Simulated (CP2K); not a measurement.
# A workflow on C2H4AlNO (SMILES N=C=C[O][AlH2])

We compute energy and gradient (PM6), then energy and gradient, then energy and gradient, then energy and gradient, then energy and gradient, then energy and forces of C2H4AlNO. 

The results are computed with CP2K 2026.2.

### 1 The molecule

The species is C2H4AlNO (9 atoms), typed as a singlet with charge 0. SMILES: `N=C=C[O][AlH2]`. The start is not the relaxed shape.

Bond lengths: N1–C2 1.216 Å, C2–C3 1.303 Å, C3–O4 1.370 Å, O4–Al5 1.645 Å, N1–H6 1.015 Å, C3–H7 1.082 Å, Al5–H8 1.379 Å, Al5–H9 1.531 Å. Angles: N1–C2–C3 170.4°, C2–C3–O4 124.4°, C3–O4–Al5 178.2°, C2–N1–H6 120.7°, C2–C3–H7 119.6°, O4–C3–H7 116.0°, O4–Al5–H8 119.9°, O4–Al5–H9 118.5°, H8–Al5–H9 121.5°.

### 2 Energy and gradient at PM6 (run 1)

Input file mol.inp:

```
&GLOBAL
  PROJECT_NAME mol
  RUN_TYPE ENERGY_FORCE
  PRINT_LEVEL MEDIUM
&END GLOBAL
&FORCE_EVAL
  METHOD Quickstep
  &DFT
    &QS
      METHOD PM6
      EPS_DEFAULT 1.0E-10
      &SE
        &COULOMB
          CUTOFF [angstrom] 50
          RC_RANGE [angstrom] 0
        &END COULOMB
        &EXCHANGE
          CUTOFF [angstrom] 50
          RC_RANGE [angstrom] 0
        &END EXCHANGE
      &END SE
    &END QS
    # isolated system
    &POISSON
      PERIODIC NONE
      POISSON_SOLVER ANALYTIC
    &END POISSON
    # self-consistent field
    &SCF
      SCF_GUESS ATOMIC
      EPS_SCF 1.0E-07
      MAX_SCF 150
      ADDED_MOS 4
      &DIAGONALIZATION
        ALGORITHM STANDARD
      &END DIAGONALIZATION
      &MIXING
        METHOD DIRECT_P_MIXING
        ALPHA 0.4
      &END MIXING
    &END SCF
    &PRINT
      &MOMENTS
        PERIODIC F
        REFERENCE COM
        MAX_MOMENT 1
      &END MOMENTS
      &MO ON
        ENERGIES T
        OCCUPATION_NUMBERS T
        NDIGITS 6
        &EACH
          QS_SCF 0
        &END EACH
        ADD_LAST NUMERIC
      &END MO
      &HIRSHFELD OFF
      &END HIRSHFELD
    &END PRINT
  &END DFT
  # structure
  &SUBSYS
    &CELL
      ABC 14 15.1 14.4
      PERIODIC NONE
    &END CELL
    &COORD
      N      0.775802     2.300162    -1.273804
      C      0.646492     1.128762    -0.974114
      C      0.676052    -0.092428    -0.519284
      O     -0.215458    -0.601268     0.387746
      Al    -1.295298    -1.165078     1.492616
      H      0.312262     2.679822    -2.093104
      H      1.436912    -0.776858    -0.871934
      H     -2.522090    -0.550850     1.631710
      H     -0.905218    -2.376258     2.343806
    &END COORD
    &TOPOLOGY
      &CENTER_COORDINATES
      &END CENTER_COORDINATES
    &END TOPOLOGY
  &END SUBSYS
  # extra output
  &PRINT
    &FORCES ON
    &END FORCES
  &END PRINT
&END FORCE_EVAL
```

The run is started by

```bash
$ OMP_NUM_THREADS=1 cp2k.psmp -i mol.inp > mol.out 2>&1
```

Standard output:

```text
CP2K| version string:                                       CP2K version 2026.2
 CP2K| Input file name                                                   mol.inp

[... 204 lines left out ...]
  *** SCF run converged in    20 steps ***
[... 9 lines left out ...]
  Heat of formation [kcal/mol]:                                80.92662386351769
[... 24 lines left out ...]
 SE_DIPOLE| Moment [a.u.]           0.44459819       0.35461867       0.42543827
[... 1 line left out ...]
 SE_DIPOLE| Derivative [a.u.]       0.00000000       0.00000000       0.00000000
[... 43 lines left out ...]
 -------------------------------------------------------------------------------
```

It took 0.92 s on 1 thread of Intel Xeon 6975P-C (Granite Rapids), shared host; peak memory 0.18 GiB.

### 3 Energy and gradient at PM6 (run 2)

Input file molecule.inp:

```
&GLOBAL
   PROJECT molecule
   RUN_TYPE ENERGY_FORCE
   PRINT_LEVEL MEDIUM
&END GLOBAL

&FORCE_EVAL
   METHOD QUICKSTEP
   &DFT
      &QS
         METHOD PM6
         EPS_DEFAULT 1.0E-10
         &SE
            &COULOMB
               CUTOFF [angstrom] 50
               RC_RANGE [angstrom] 0
            &END COULOMB
            &EXCHANGE
               CUTOFF [angstrom] 50
               RC_RANGE [angstrom] 0
            &END EXCHANGE
         &END SE
      &END QS
      &POISSON
         PERIODIC NONE
         POISSON_SOLVER ANALYTIC
      &END POISSON
      # self-consistent field
      &SCF
         SCF_GUESS ATOMIC
         EPS_SCF 1.0E-07
         MAX_SCF 150
         ADDED_MOS 4
         &DIAGONALIZATION
            ALGORITHM STANDARD
         &END DIAGONALIZATION
         &MIXING
            METHOD DIRECT_P_MIXING
            ALPHA 0.4
         &END MIXING
      &END SCF
      # extra output
      &PRINT
         &MOMENTS
            PERIODIC F
            REFERENCE COM
            MAX_MOMENT 1
         &END MOMENTS
         &MO ON
            ENERGIES T
            OCCUPATION_NUMBERS T
            NDIGITS 6
            &EACH
               QS_SCF 0
            &END EACH
            ADD_LAST NUMERIC
         &END MO
         &HIRSHFELD OFF
         &END HIRSHFELD
      &END PRINT
   &END DFT
   &SUBSYS
      # vacuum box
      &CELL
         ABC 14 15.1 14.4
         PERIODIC NONE
      &END CELL
      &COORD
         N      0.843947     2.266043    -1.281530
         C      0.714637     1.094643    -0.981840
         C      0.744197    -0.126547    -0.527010
         O     -0.147313    -0.635387     0.380020
         Al    -1.227153    -1.199197     1.484890
         H      0.380407     2.645703    -2.100830
         H      1.505057    -0.810977    -0.879660
         H     -2.522090    -0.550850     1.631710
         H     -0.837073    -2.410377     2.336080
      &END COORD
      &TOPOLOGY
         &CENTER_COORDINATES
         &END CENTER_COORDINATES
      &END TOPOLOGY
   &END SUBSYS
   &PRINT
      &FORCES ON
      &END FORCES
   &END PRINT
&END FORCE_EVAL
```

The run is started by

```bash
$ OMP_NUM_THREADS=1 cp2k.psmp -i molecule.inp > molecule.out 2>&1
```

Standard output:

```text
CP2K| version string:                                       CP2K version 2026.2
 CP2K| Input file name                                              molecule.inp

[... 205 lines left out ...]
  *** SCF run converged in    21 steps ***
[... 9 lines left out ...]
  Heat of formation [kcal/mol]:                                72.90993406058175
[... 24 lines left out ...]
 SE_DIPOLE| Moment [a.u.]           0.41376905       0.36981373       0.42772408
[... 1 line left out ...]
 SE_DIPOLE| Derivative [a.u.]       0.00000000       0.00000000       0.00000000
[... 43 lines left out ...]
 -------------------------------------------------------------------------------
```

It took 0.95 s on 1 thread of Intel Xeon 6975P-C (Granite Rapids), shared host; peak memory 0.19 GiB.

### 4 Energy and gradient at PM6 (run 3)

Input file calc.inp:

```
&GLOBAL
   PROJECT_NAME calc
   RUN_TYPE ENERGY_FORCE
   PRINT_LEVEL MEDIUM
&END GLOBAL
&FORCE_EVAL
   METHOD Quickstep
   &DFT
      &QS
         METHOD PM6
         EPS_DEFAULT 1.0E-10
         &SE
            &COULOMB
               CUTOFF [angstrom] 50
               RC_RANGE [angstrom] 0
            &END COULOMB
            &EXCHANGE
               CUTOFF [angstrom] 50
               RC_RANGE [angstrom] 0
            &END EXCHANGE
         &END SE
      &END QS
      &POISSON
         PERIODIC NONE
         POISSON_SOLVER ANALYTIC
      &END POISSON
      &SCF
         SCF_GUESS ATOMIC
         EPS_SCF 1.0E-07
         MAX_SCF 150
         ADDED_MOS 4
         &DIAGONALIZATION
            ALGORITHM STANDARD
         &END DIAGONALIZATION
         &MIXING
            METHOD DIRECT_P_MIXING
            ALPHA 0.4
         &END MIXING
      &END SCF
      &PRINT
         &MOMENTS
            PERIODIC F
            REFERENCE COM
            MAX_MOMENT 1
         &END MOMENTS
         &MO ON
            ENERGIES T
            OCCUPATION_NUMBERS T
            NDIGITS 6
            &EACH
               QS_SCF 0
            &END EACH
            ADD_LAST NUMERIC
         &END MO
         &HIRSHFELD OFF
         &END HIRSHFELD
      &END PRINT
   &END DFT
   &SUBSYS
      &CELL
         ABC 14.1 15.1 14.4
         PERIODIC NONE
      &END CELL
      &COORD
         N      0.912092     2.231924    -1.289257
         C      0.782782     1.060524    -0.989567
         C      0.812342    -0.160666    -0.534737
         O     -0.079168    -0.669506     0.372293
         Al    -1.159008    -1.233316     1.477163
         H      0.448552     2.611584    -2.108557
         H      1.573202    -0.845096    -0.887387
         H     -2.522090    -0.550850     1.631710
         H     -0.768928    -2.444496     2.328353
      &END COORD
      &TOPOLOGY
         &CENTER_COORDINATES
         &END CENTER_COORDINATES
      &END TOPOLOGY
   &END SUBSYS
   &PRINT
      &FORCES ON
      &END FORCES
   &END PRINT
&END FORCE_EVAL
```

The run is started by

```bash
$ OMP_NUM_THREADS=1 cp2k.psmp -i calc.inp > calc.out 2>&1
```

Standard output:

```text
CP2K| version string:                                       CP2K version 2026.2
 CP2K| Input file name                                                  calc.inp

[... 205 lines left out ...]
  *** SCF run converged in    21 steps ***
[... 9 lines left out ...]
  Heat of formation [kcal/mol]:                                69.53663615530694
[... 24 lines left out ...]
 SE_DIPOLE| Moment [a.u.]           0.38313025       0.38455652       0.43026359
[... 1 line left out ...]
 SE_DIPOLE| Derivative [a.u.]       0.00000000       0.00000000       0.00000000
[... 43 lines left out ...]
 -------------------------------------------------------------------------------
```

Wall time 0.99 s (1 thread of Intel Xeon 6975P-C (Granite Rapids), shared host); peak memory 0.18 GiB.

### 5 Energy and gradient at PM6 (run 4)

Input file qs.inp:

```
&GLOBAL
 PROJECT_NAME qs
 RUN_TYPE ENERGY_FORCE
 PRINT_LEVEL MEDIUM
&END GLOBAL

&FORCE_EVAL
 METHOD QS
 &DFT
  &QS
   METHOD PM6
   EPS_DEFAULT 1.0E-10
   &SE
    &COULOMB
     CUTOFF [angstrom] 50
     RC_RANGE [angstrom] 0
    &END COULOMB
    &EXCHANGE
     CUTOFF [angstrom] 50
     RC_RANGE [angstrom] 0
    &END EXCHANGE
   &END SE
  &END QS
  # no periodic images
  &POISSON
   PERIODIC NONE
   POISSON_SOLVER ANALYTIC
  &END POISSON
  # self-consistent field
  &SCF
   SCF_GUESS ATOMIC
   EPS_SCF 1.0E-07
   MAX_SCF 150
   ADDED_MOS 4
   &DIAGONALIZATION
    ALGORITHM STANDARD
   &END DIAGONALIZATION
   &MIXING
    METHOD DIRECT_P_MIXING
    ALPHA 0.4
   &END MIXING
  &END SCF
  # extra output
  &PRINT
   &MOMENTS
    PERIODIC F
    REFERENCE COM
    MAX_MOMENT 1
   &END MOMENTS
   &MO ON
    ENERGIES T
    OCCUPATION_NUMBERS T
    NDIGITS 6
    &EACH
     QS_SCF 0
    &END EACH
    ADD_LAST NUMERIC
   &END MO
   &HIRSHFELD OFF
   &END HIRSHFELD
  &END PRINT
 &END DFT
 &SUBSYS
  # box in angstrom
  &CELL
   ABC 14.2 15.1 14.4
   PERIODIC NONE
  &END CELL
  &COORD
   N      0.980237     2.197805    -1.296983
   C      0.850927     1.026405    -0.997293
   C      0.880487    -0.194785    -0.542463
   O     -0.011023    -0.703625     0.364567
   Al    -1.090863    -1.267435     1.469437
   H      0.516697     2.577465    -2.116283
   H      1.641347    -0.879215    -0.895113
   H     -2.522090    -0.550850     1.631710
   H     -0.700783    -2.478615     2.320627
  &END COORD
  &TOPOLOGY
   &CENTER_COORDINATES
   &END CENTER_COORDINATES
  &END TOPOLOGY
 &END SUBSYS
 # extra output
 &PRINT
  &FORCES ON
  &END FORCES
 &END PRINT
&END FORCE_EVAL
```

The run is started by

```bash
$ OMP_NUM_THREADS=1 cp2k.psmp -i qs.inp -o qs.out
```

Standard output:

```text
CP2K| version string:                                       CP2K version 2026.2
 CP2K| Input file name                                                    qs.inp

[... 205 lines left out ...]
  *** SCF run converged in    21 steps ***
[... 9 lines left out ...]
  Heat of formation [kcal/mol]:                                69.78938175531047
[... 24 lines left out ...]
 SE_DIPOLE| Moment [a.u.]           0.35313664       0.39866983       0.43297775
[... 1 line left out ...]
 SE_DIPOLE| Derivative [a.u.]       0.00000000       0.00000000       0.00000000
[... 43 lines left out ...]
 -------------------------------------------------------------------------------
```

Run time: 0.91 s. Hardware: 1 thread of Intel Xeon 6975P-C (Granite Rapids), shared host; peak memory 0.18 GiB.

### 6 Energy and gradient at PM6 (run 5)

Input file calc.inp:

```
&GLOBAL
  PROJECT calc
  RUN_TYPE ENERGY_FORCE
  PRINT_LEVEL MEDIUM
&END GLOBAL
&FORCE_EVAL
  METHOD Quickstep
  &DFT
    CHARGE 0
    MULTIPLICITY 1
    &QS
      METHOD PM6
      EPS_DEFAULT 1.0E-10
      &SE
        &COULOMB
          CUTOFF [angstrom] 50
          RC_RANGE [angstrom] 0
        &END COULOMB
        &EXCHANGE
          CUTOFF [angstrom] 50
          RC_RANGE [angstrom] 0
        &END EXCHANGE
      &END SE
    &END QS
    &POISSON
      PERIODIC NONE
      POISSON_SOLVER ANALYTIC
    &END POISSON
    &SCF
      SCF_GUESS ATOMIC
      EPS_SCF 1.0E-07
      MAX_SCF 150
      ADDED_MOS 4
      &DIAGONALIZATION
        ALGORITHM STANDARD
      &END DIAGONALIZATION
      &MIXING
        METHOD DIRECT_P_MIXING
        ALPHA 0.4
      &END MIXING
    &END SCF
    &PRINT
      &MOMENTS
        PERIODIC F
        REFERENCE COM
        MAX_MOMENT 1
      &END MOMENTS
      &MO ON
        ENERGIES T
        OCCUPATION_NUMBERS T
        NDIGITS 6
        &EACH
          QS_SCF 0
        &END EACH
        ADD_LAST NUMERIC
      &END MO
      &HIRSHFELD OFF
      &END HIRSHFELD
    &END PRINT
  &END DFT
  &SUBSYS
    &CELL
      ABC [angstrom] 14.2 15.1 14.4
      PERIODIC NONE
    &END CELL
    &COORD
      N      1.048471     2.163642    -1.304720
      C      0.919161     0.992242    -1.005030
      C      0.948721    -0.228948    -0.550200
      O      0.057211    -0.737788     0.356830
      Al    -1.022629    -1.301598     1.461700
      H      0.584931     2.543302    -2.124020
      H      1.709581    -0.913378    -0.902850
      H     -2.522090    -0.550850     1.631710
      H     -0.632549    -2.512778     2.312890
    &END COORD
    &TOPOLOGY
      &CENTER_COORDINATES
      &END CENTER_COORDINATES
    &END TOPOLOGY
  &END SUBSYS
  &PRINT
    &FORCES ON
    &END FORCES
  &END PRINT
&END FORCE_EVAL
```

The run is started by

```bash
$ OMP_NUM_THREADS=1 cp2k.psmp calc.inp > calc.out
```

Standard output:

```text
CP2K| version string:                                       CP2K version 2026.2
 CP2K| Input file name                                                  calc.inp

[... 205 lines left out ...]
  *** SCF run converged in    21 steps ***
[... 9 lines left out ...]
  Heat of formation [kcal/mol]:                                72.81033202971912
[... 24 lines left out ...]
 SE_DIPOLE| Moment [a.u.]           0.32430460       0.41199228       0.43574746
[... 1 line left out ...]
 SE_DIPOLE| Derivative [a.u.]       0.00000000       0.00000000       0.00000000
[... 43 lines left out ...]
 -------------------------------------------------------------------------------
```

Run time: 1 s. Hardware: 1 thread of Intel Xeon 6975P-C (Granite Rapids), shared host; peak memory 0.18 GiB.

### 7 Energy and forces at PM6 (run 6)

Input file gas.inp:

```
&FORCE_EVAL
  METHOD Quickstep
  &DFT
    CHARGE 0
    MULTIPLICITY 1
    &QS
      METHOD PM6
      EPS_DEFAULT 1.0E-10
      &SE
        &COULOMB
          CUTOFF [angstrom] 50
          RC_RANGE [angstrom] 0
        &END
        &EXCHANGE
          CUTOFF [angstrom] 50
          RC_RANGE [angstrom] 0
        &END
      &END
    &END
    &POISSON
      PERIODIC NONE
      POISSON_SOLVER ANALYTIC
    &END
    &SCF
      SCF_GUESS ATOMIC
      EPS_SCF 1.0E-07
      MAX_SCF 150
      ADDED_MOS 4
      &DIAGONALIZATION
        ALGORITHM STANDARD
      &END
      &MIXING
        METHOD DIRECT_P_MIXING
        ALPHA 0.4
      &END
    &END
    &PRINT
      &MOMENTS
        PERIODIC F
        REFERENCE COM
        MAX_MOMENT 1
      &END
      &MO ON
        ENERGIES T
        OCCUPATION_NUMBERS T
        NDIGITS 6
        &EACH
          QS_SCF 0
        &END
        ADD_LAST NUMERIC
      &END
      &HIRSHFELD OFF
      &END
    &END
  &END
  &SUBSYS
    &CELL
      ABC [angstrom] 14.4 15.1 14.4
      PERIODIC NONE
    &END
    &COORD
      N      1.184762     2.095404    -1.320172
      C      1.055452     0.924004    -1.020482
      C      1.085012    -0.297186    -0.565652
      O      0.193502    -0.806026     0.341378
      Al    -0.886338    -1.369836     1.446248
      H      0.721222     2.475064    -2.139472
      H      1.845872    -0.981616    -0.918302
      H     -2.522090    -0.550850     1.631710
      H     -0.496258    -2.581016     2.297438
    &END
    &TOPOLOGY
      &CENTER_COORDINATES
      &END
    &END
  &END
  &PRINT
    &FORCES ON
    &END
  &END
&END
&GLOBAL
  PROJECT_NAME gas
  RUN_TYPE ENERGY_FORCE
  PRINT_LEVEL MEDIUM
&END
```

The run is started by

```bash
$ OMP_NUM_THREADS=1 cp2k.psmp -i gas.inp -o gas.out
```

Standard output:

```text
CP2K| version string:                                       CP2K version 2026.2
 CP2K| Input file name                                                   gas.inp

[... 205 lines left out ...]
  *** SCF run converged in    21 steps ***
[... 9 lines left out ...]
  Heat of formation [kcal/mol]:                                84.35982379684475
[... 24 lines left out ...]
 SE_DIPOLE| Moment [a.u.]           0.27279821       0.43552284       0.44076782
[... 1 line left out ...]
 SE_DIPOLE| Derivative [a.u.]       0.00000000       0.00000000       0.00000000
[... 43 lines left out ...]
 -------------------------------------------------------------------------------
```

Wall time 1 s (1 thread of Intel Xeon 6975P-C (Granite Rapids), shared host); peak memory 0.18 GiB.

### 8 Results

| quantity | value |
| --- | --- |
| run 1, PM6: total energy | -30.01724 Eh |
| run 1, PM6: dipole moment | 1.81 D |
| run 1, PM6: HOMO energy | -8.60 eV |
| run 1, PM6: LUMO energy | 0.22 eV |
| run 1, PM6: HOMO–LUMO gap | 8.82 eV |
| run 1, PM6: heat of formation | 80.9 kcal/mol |
| run 1, PM6: largest force on an atom | 6.077 eV/Å |
| run 2, PM6: total energy | -30.03002 Eh |
| run 2, PM6: dipole moment | 1.78 D |
| run 2, PM6: HOMO energy | -8.61 eV |
| run 2, PM6: LUMO energy | 0.21 eV |
| run 2, PM6: HOMO–LUMO gap | 8.81 eV |
| run 2, PM6: heat of formation | 72.9 kcal/mol |
| run 2, PM6: largest force on an atom | 5.334 eV/Å |
| run 3, PM6: total energy | -30.03539 Eh |
| run 3, PM6: dipole moment | 1.76 D |
| run 3, PM6: LUMO energy | 0.19 eV |
| run 3, PM6: HOMO–LUMO gap | 8.80 eV |
| run 3, PM6: heat of formation | 69.5 kcal/mol |
| run 3, PM6: largest force on an atom | 5.250 eV/Å |
| run 4, PM6: total energy | -30.03499 Eh |
| run 4, PM6: dipole moment | 1.74 D |
| run 4, PM6: HOMO energy | -8.62 eV |
| run 4, PM6: LUMO energy | 0.17 eV |
| run 4, PM6: HOMO–LUMO gap | 8.79 eV |
| run 4, PM6: heat of formation | 69.8 kcal/mol |

What this shows: Mulliken charges (run 1, PM6) run from -0.67 on O4 to +0.60 on Al5. Mulliken charges (run 6, PM6) run from -0.66 on O4 to +0.58 on Al5.
